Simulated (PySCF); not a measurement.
# C2H3F3Se: the cost of one run

Programs: PySCF 2.14.0, with density-fitted response routines of our own. Each step states its level of theory. These are calculated values for one molecule in the gas phase, unless marked as measured. Atoms count from 0, in the outputs and in this text.

### 1 The starting structure

9 atoms, charge 0, multiplicity 1; geometry from: GFN2-xTB, normal-mode sample at 600 K. It lies 0.51 eV above the xTB minimum.

Bonds of the start (Å): C0–Se1 1.98, Se1–C2 1.98, C2–F3 1.31, C2–F4 1.37, C2–F5 1.33, C0–H6 1.21, C0–H7 1.06, C0–H8 1.13.

### 2 Nuclear shieldings: PBE0/pcSseg-1

Job settings and geometry (Å):

```
{"job": {"kind": "nmr", "xc": "PBE0", "basis": "pcSseg-1"}, "charge": 0, "multiplicity": 1}
C      1.567188     0.141589     0.013730
Se     0.120422    -0.153170     1.339805
C     -1.400485    -0.289141     0.081879
F     -2.501347    -0.435344     0.776112
F     -1.616231     0.937222    -0.487263
F     -1.179029    -1.160464    -0.904865
H      1.239044    -0.556275    -0.916451
H      2.488249    -0.113211     0.483624
H      1.355033     1.181520    -0.361017
```

Level: GIAO PBE0/pcSseg-1 NMR shielding, non-relativistic, gas phase.

Launch:

```
$ OMP_NUM_THREADS=1 python probes_run.py task.json out
```

This one command runs all jobs of the session in turn.

Q: Estimate the wall time and peak memory of this first job on 1 thread of Intel Xeon 6975P-C, shared host.

About 12 s, with a peak of 0.79 GiB.
